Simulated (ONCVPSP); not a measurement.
# Pseudopotential generation for Be: ONCV, PBEsol

Do these settings give a usable potential? It is generated, then checked for transferability, scattering, ghosts and hardness.

Program: ONCVPSP 4.0.1.1 (patched build). Reference atom: PBEsol, scalar-relativistic, spherical and spin-unpolarised. All values are calculated.

## Step 1: Settings

Typed settings, in words:

| Item | Value |
| --- | --- |
| element | beryllium (Be, Z = 4) |
| type | optimised norm-conserving Vanderbilt (ONCV) |
| frozen core | none |
| valence charge | 4 |
| reference configuration | 1s2 2s2 |
| partial waves | 1s+2s: rc 0.95 bohr, ncon 5, nbas 8, qcut 14.3 1/bohr, 2 projectors; p scattering state at 0.42 Ha: rc 0.95 bohr, ncon 3, nbas 6, qcut 10.1 1/bohr, 2 projectors, debl 2.3 Ha; d scattering state at 0.03 Ha: rc 0.85 bohr, ncon 4, nbas 7, qcut 13 1/bohr, 1 projector |
| local potential | polynomial inside 0.85 bohr (lpopt 5, dvloc0 6 Ha) |
| core correction | not asked for |

An earlier all-electron run gives the scale for the radii.

All-electron outer shells of the reference configuration (PBEsol, scalar-relativistic, ld1.x):

```tsv
shell	level (eV)	outermost node (bohr)	outermost maximum (bohr)
1s	-105.45	–	0.27
2s	-5.54	0.60	2.04
2p	-1.97	–	2.31
```

## Step 2: Generation

Input file Be.dat:

```
# ATOM AND REFERENCE CONFIGURATION
# atsym  z   nc   nv     iexc    psfile
  Be 4.00    0    2  -116133      upf
#
#   n    l    f
    1    0    2.00
    2    0    2.00
#
# PSEUDOPOTENTIAL AND OPTIMIZATION
# lmax
    2
#
#   l,   rc,      ep,       ncon, nbas, qcut
    0    0.95    0.00    5    8   14.30
    1    0.95    0.42    3    6   10.10
    2    0.85    0.03    4    7   13.00
#
# LOCAL POTENTIAL
# lloc, lpopt,  rc(5),   dvloc0
    4    5    0.85    6.00
#
# VANDERBILT-KLEINMAN-BYLANDER PROJECTORs
# l, nproj, debl
    0    2    2.60
    1    2    2.30
    2    1    2.50
#
# MODEL CORE CHARGE
# icmod, fcfact, rcfact
    0    0.00    0.00
#
# LOG DERIVATIVE ANALYSIS
# epsh1, epsh2, depsh
   -5.00    5.00    0.04
#
# OUTPUT GRID
# rlmax, drl
    6.00    0.01
#
# TEST CONFIGURATIONS
# ncnf
    4
# nvcnf
#   n    l    f
    2
    1    0    2.00
    2    0    1.00
#
    2
    1    0    2.00
    2    0    0.00
#
    2
    1    0    2.00
    2    0    1.50
#
    3
    1    0    2.00
    2    0    1.00
    2    1    1.00
#
```

Command:

```sh
$ oncvpsp.x < Be.dat > Be.out
```

Output in Be.out (without the consistency checks and plot data):

```text
ONCVPSP  (Optimized Norm-Conservinng Vanderbilt PSeudopotential)
scalar-relativistic version 4.0.1.1, modified

#   n    l    f        energy (Ha)
    1    0    2.00    -3.8753749E+00
    2    0    2.00    -2.0371151E-01

Reference configufation results
  iterations    22
  all-electron total energy (Ha)   -1.45351781D+01

Begin loop to  construct optimized pseudo wave functions
and semi-local pseudopoentials for all angular momenta

Calculating optimized projector #   1

 for l=   0

    Fraction of norm inside rc  0.958957
    Optimizing pswf for qcut=  14.28 a_B^-1,  ecut= 101.99 Ha
    Residual kinetic energy error=  5.09D-06 Ha

    Energy error per electron        Cutoff
         Ha          eV             Ha
         0.01000     0.27211       60.74
         0.00100     0.02721       76.41
         0.00010     0.00272       88.31
         0.00001     0.00027       98.27

Calculating optimized projector #   2

 for l=   0

    Fraction of norm inside rc  0.029782
    Optimizing pswf for qcut=  14.28 a_B^-1,  ecut= 101.99 Ha
    Residual kinetic energy error=  2.35D-06 Ha

    Energy error per electron        Cutoff
         Ha          eV             Ha
         0.01000     0.27211       38.90
         0.00100     0.02721       61.02
         0.00010     0.00272       79.43
         0.00001     0.00027       94.02

   Wellstate for l =  1  n =  3
     eigenvalue =   0.4200
     asymptotic potential =   0.9200
     half-point radius =  6.0071

   Wellstate for l =  1  n =  3
     eigenvalue =   2.7200
     asymptotic potential =   3.2200
     half-point radius =  1.9910

Calculating optimized projector #   1

 for l=   1

    Fraction of norm inside rc  0.049475
    Optimizing pswf for qcut=  10.09 a_B^-1,  ecut=  50.95 Ha
    Residual kinetic energy error=  1.59D-06 Ha

    Energy error per electron        Cutoff
         Ha          eV             Ha
         0.01000     0.27211        9.66
         0.00100     0.02721       21.85
         0.00010     0.00272       33.06
         0.00001     0.00027       42.59

Calculating optimized projector #   2

 for l=   1

    Fraction of norm inside rc  0.170278
    Optimizing pswf for qcut=  10.09 a_B^-1,  ecut=  50.95 Ha
    Residual kinetic energy error=  2.32D-05 Ha

    Energy error per electron        Cutoff
         Ha          eV             Ha
         0.01000     0.27211       22.32
         0.00100     0.02721       34.76
         0.00010     0.00272       45.01
         0.00001     0.00027       55.71

   Wellstate for l =  2  n =  3
     eigenvalue =   0.0300
     asymptotic potential =   0.5300
     half-point radius = 57.9051

Calculating optimized projector #   1

 for l=   2

    Fraction of norm inside rc  0.000001
    Optimizing pswf for qcut=  13.01 a_B^-1,  ecut=  84.62 Ha
    Residual kinetic energy error=  5.30D-08 Ha

    Energy error per electron        Cutoff
         Ha          eV             Ha
         0.01000     0.27211        0.02
         0.00100     0.02721        0.19
         0.00010     0.00272        0.71
         0.00001     0.00027        1.74

Construct Vanderbilt / Kleinmman-Bylander projectors

B matrix Hermiticity error, ll=   0
   1   2    1.4555E-04

  Orthonormal projector coefficients -1.6699E+01 -5.2732E+00

B matrix Hermiticity error, ll=   1
   1   2   -4.2027E-05

  Orthonormal projector coefficients -7.1531E+00 -1.9780E+00

Pseudoatom total energy  -14.279527

Diagnostic tests using Vanderbilt-Kleinman-Bylander pseudopotentials
  1 or more projectors used as specified by nproj input data

   l    rcore       rmatch      e in        delta e   norm test  slope test

   0   0.9502639   0.9791160  -3.8753749   0.0000041   1.0001260   1.0001046
   0   0.9502639   0.9791160  -0.2037115   0.0000029   1.0000240   1.0000202

   1   0.9502639   0.9791160   0.4200000  -0.0000463   1.0000707   1.0000707
   1   0.9502639   0.9791160   2.7200000  -0.0000146   1.0001235   1.0001235

   2   0.8532584   0.8791652   0.0300000   0.0000515   1.0000013   1.0000013

 Testing for bound ghosts
   n   l    E NL Schr. Eq   E Basis Diag.   E Cutoff

   1   0       -3.875371       -3.875326    291.64
   2   0       -0.203709        0.194595    291.64

   2   1       -0.072331        0.307305    168.53

 Testing for highly-localized positive-energy ghosts
       l    <radius>/rc     E Basis Diag.   E Cutoff

Test configuration 0

   n   l     f        eae           eps        diff
   1   0  2.0000   -3.87537489   -3.87537082    4.07D-06
   2   0  2.0000   -0.20371151   -0.20370857    2.94D-06

    Total energies and differences
      AE_ref= -1.45351781D+01  AE_tst= -1.45351781D+01  dif=  0.00D+00
      PS_ref= -1.42795269D+01  PS_tst= -1.42795269D+01  dif=  4.97D-14
      PSP excitation error= -4.97D-14

Test configuration 1

   n   l     f        eae           eps        diff
   1   0  2.0000   -4.29861932   -4.29705507    1.56D-03
   2   0  1.0000   -0.49894035   -0.49888831    5.20D-05

    Total energies and differences
      AE_ref= -1.45351781D+01  AE_tst= -1.41876154D+01  dif=  3.48D-01
      PS_ref= -1.42795269D+01  PS_tst= -1.39319820D+01  dif=  3.48D-01
      PSP excitation error=  1.78D-05

Test configuration 2

   n   l     f        eae           eps        diff
   1   0  2.0000   -4.82856080   -4.82392002    4.64D-03

    Total energies and differences
      AE_ref= -1.45351781D+01  AE_tst= -1.35362135D+01  dif=  9.99D-01
      PS_ref= -1.42795269D+01  PS_tst= -1.32807040D+01  dif=  9.99D-01
      PSP excitation error=  1.42D-04

Test configuration 3

   n   l     f        eae           eps        diff
   1   0  2.0000   -4.07196523   -4.07135831    6.07D-04
   2   0  1.5000   -0.34566437   -0.34564781    1.66D-05

    Total energies and differences
      AE_ref= -1.45351781D+01  AE_tst= -1.43984237D+01  dif=  1.37D-01
      PS_ref= -1.42795269D+01  PS_tst= -1.41427756D+01  dif=  1.37D-01
      PSP excitation error=  3.07D-06

Test configuration 4

   n   l     f        eae           eps        diff
   1   0  2.0000   -3.92792594   -3.92554191    2.38D-03
   2   0  1.0000   -0.22436276   -0.22430005    6.27D-05
   2   1  1.0000   -0.09171617   -0.09173022   -1.41D-05

    Total energies and differences
      AE_ref= -1.45351781D+01  AE_tst= -1.44031019D+01  dif=  1.32D-01
      PS_ref= -1.42795269D+01  PS_tst= -1.41474877D+01  dif=  1.32D-01
      PSP excitation error=  3.69D-05
```

It took 4.1 s on 1 thread of Neoverse-N1, shared host.

All-electron and pseudo partial waves u(r) = r·R(r), from the program's wave files:

```
r (bohr)   1s AE   1s PS
   0.047  0.5684  0.3562
   0.095  0.9511  0.6938
   0.142  1.1838  0.9769
   0.190  1.3169  1.2012
   0.237  1.3743  1.3497
   0.285  1.3808  1.4293
   0.332  1.3515  1.4432
   0.380  1.2976  1.4057
   0.427  1.2296  1.3325
   0.475  1.1511  1.2354
   0.522  1.0700  1.1312
   0.570  0.9860  1.0250
   0.617  0.9049  0.9269
   0.665  0.8250  0.8354
   0.712  0.7506  0.7547
   0.760  0.6791  0.6802
   0.807  0.6139  0.6141
   0.855  0.5522  0.5522
   0.902  0.4967  0.4967
   0.950  0.4449  0.4448
   0.997  0.3987  0.3987
   1.045  0.3560  0.3559
   1.092  0.3182  0.3182
   1.140  0.2835  0.2835
   1.187  0.2531  0.2530
   1.235  0.2251  0.2250
```

## Step 3: Transferability, from the output's test configurations

The tests as a table, with energies relative to 1s2 2s2.

```csv
valence configuration,charge,ΔE all-electron (eV),error AE − PS (meV)
1s2 2s1,+1,9.458,+0.5
1s2 2s0,+2,27.183,+3.9
1s2 2s1.5,+0.5,3.721,+0.1
1s2 2s1 2p1,0,3.594,+1.0
```

## Step 4: Logarithmic derivatives

Taken from the files of the generation run. The phase is arctan(r·R′/R) of the radial function R, unwrapped, with energies in Ha. A pole is an energy at which the radial function vanishes at the test radius. The pseudo phase is shifted by a multiple of π to meet the all-electron one at the reference energy. Levels narrower than the energy grid can be missing from the poles. The last column is the largest difference on the grid between −0.5 and +0.5 Ha.

```tsv
channel	radius (bohr)	reference (Ha)	poles AE	poles PS	window around the reference with phases within 0.05 rad (Ha)	largest difference near zero (rad)
s	0.96	-0.20	-3.36	-3.36	the whole range	0.000
p	0.96	0.42	none	none	the whole range	0.000
d	0.86	0.03	none	none	the whole range	0.000
```

Phases (rad) along the scan:

```
E (Ha)    p AE    p PS    s AE    s PS
 -4.96   1.088   1.088   0.383   0.384
 -4.48   1.053   1.054  -0.386  -0.386
 -4.00   1.012   1.012  -1.151  -1.151
 -3.52   0.963   0.963  -1.502  -1.502
 -3.04   0.901   0.902  -1.679  -1.679
 -2.56   0.825   0.825  -1.794  -1.794
 -2.08   0.726   0.726  -1.885  -1.885
 -1.60   0.597   0.597  -1.969  -1.969
 -1.12   0.428   0.428  -2.055  -2.055
 -0.64   0.212   0.212  -2.151  -2.151
 -0.16  -0.049  -0.049  -2.267  -2.267
  0.32  -0.328  -0.328  -2.410  -2.410
  0.80  -0.587  -0.587  -2.595  -2.595
  1.28  -0.801  -0.801  -2.828  -2.828
  1.76  -0.968  -0.968  -3.105  -3.103
  2.24  -1.097  -1.097  -3.394  -3.392
  2.72  -1.197  -1.197  -3.656  -3.653
  3.20  -1.276  -1.276  -3.868  -3.865
  3.68  -1.340  -1.340  -4.031  -4.028
  4.16  -1.393  -1.393  -4.156  -4.152
  4.64  -1.439  -1.439  -4.252  -4.248
```

## Step 5: Convergence and ghost test

Read off the output, the cutoffs (Ha) at which the residual kinetic energy of the hardest occupied pseudo-wave falls to 1 and 0.1 mHa per electron: 76 Ha and 88 Ha.

The program's own ghost test: no bound ghost flagged; no localised positive-energy state flagged.

Cutoff (Ha) at which the first wave of each channel reaches a given error (Ha per electron):

```
  error     s     p    d
1.0e-02  60.7   9.7  0.0
3.2e-03  68.9  15.5  0.1
1.0e-03  76.4  21.8  0.2
3.2e-04  82.7  27.5  0.4
1.0e-04  88.3  33.1  0.7
3.2e-05  93.8  37.7  1.1
1.0e-05  98.3  42.6  1.7
```

## Step 6: Results

```
                                                quantity                  value
  cutoffs for 1 and 0.1 mHa per electron, occupied waves        76 Ha and 88 Ha
                                            bound ghosts             none found
                                          GHOST(+) flags     none at low energy
                            largest test error (AE − PS)  +3.9 meV, for 1s2 2s0
largest phase difference near zero energy, channels read              0.000 rad
```

In words: By total energies transferability is very good: the largest error is 3.9 meV on 27.2 eV, for 1s2 2s0. By its cutoff, 76 Ha for the looser tolerance, it is very hard. At the looser tolerance the 1s wave is the slowest; 2s needs 61 Ha. The program's ghost test flags no bound state. Near zero energy the phases of the channels with partial waves agree within 0.001 rad.
